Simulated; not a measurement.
**TiSn2: one candidate structure**

Aim: relax TiSn2 from this start, TbCd2 type (P6/mmm, No. 191), and see where it ends.

Program: an electronic-structure code. Level of theory: DFT PBE, scalar-relativistic, plane waves, PAW. These are calculated values, not measurements.

### Step 1. The starting structure

It takes space group P6/mmm (No. 191, hexagonal). Conventional cell: a = 4.645 Å, b = 4.645 Å, c = 3.267 Å, α = 90.00°, β = 90.00°, γ = 120.00°. Ti (site symmetry 6/mmm) has 12 Sn at 3.14 Å and 2 Ti at 3.27 Å as nearest neighbours. Around Sn (site symmetry -6m2) lie 3 Sn at 2.68 Å.

Coordinates:

```
Ti Sn
1.0
     4.64548    0.00000    0.00000
    -2.32274    4.02311    0.00000
     0.00000    0.00000    3.26747
Ti Sn
1 2
Cartesian
  0.0000 0.0000 0.0000
  0.0000 2.6821 1.6337
  2.3227 1.3410 1.6337
```

### Step 2. Quick check of gap, pressure and forces

The input, input.yaml:

```yaml
crystal:
  lattice:
    - [4.6454833742, 0.0, 0.0]
    - [-2.3227416871, 4.0231066149, 0.0]
    - [0.0, 0.0, 3.2674666987]
  atoms:
    - { symbol: Ti, position: [0.0, 0.0, 0.0] }
    - { symbol: Sn, position: [0.3333333333, 0.6666666667, 0.5] }
    - { symbol: Sn, position: [0.6666666667, 0.3333333333, 0.5] }
basis:
  ecutwfc: 420
kpoints:
  mp_grid: { grid: [6, 6, 6] }
hamiltonian:
  xc: pbe
scf:
  occupations: { method: gaussian, width: 0.1 }
  lower_state_search: "off"
output:
  forces: true
  stress: true
  eigenvalues: true
```

Command:

```
dft run input.yaml --threads 1 --pin off --max-ram 2560MiB --backend cpu --events-out ev --progress --plain --runs-dir out
```

The program printed, shortened:

```text
[...]
SCF converged after 7 iterations
Free energy (F): -14546.634286 eV
[...]
E sigma→0 (E₀):  -14546.616740 eV
Entropy (-TS):   -0.035092 eV (-11.697 meV/atom)
Fermi energy:    14.479302 eV
[...]
--- Forces (eV/Å), atoms counted from 1 ---
  atom   1  Ti    -0.00000000     0.00000000     0.00000000
  atom   2  Sn     0.00000000    -0.00000000     0.00000000
  atom   3  Sn     0.00000000     0.00000000     0.00000000
[...]
--- Stress (GPa, compression-positive) ---
       22.136686       0.000000       0.000000
        0.000000      22.136686       0.000000
        0.000000       0.000000      -5.137115
  P = ⅓ Tr σ = 13.0454 GPa (130.454 kbar)
--- Band table (eV; the first three rows and the last of 28) ---
  k-point 0: bands = ["-42.8109", "-19.0996", "-19.0996", "-19.0414", "-7.6802", "-7.5818", "-7.5818", "-7.4434", "-7.4434", "-7.3107", "-7.3107", "-7.2568", "-7.2010", "-7.2010", "2.1472", "10.6434", "10.6434", "10.9594", "13.2547", "14.4672", "14.4672", "15.4814", "15.4814", "16.4090"]
[...]
```

It took 2.3 s on 1 thread of Arm Neoverse V2, shared host; peak memory 0.34 GiB.

The probe gives pressure 13.0 GPa, largest force 0.00 eV/Å, gap on this mesh none (metal). With stress or forces this large, a rough relaxation on a coarse mesh goes ahead of the careful one.

(Continued in part 2 of 3.)
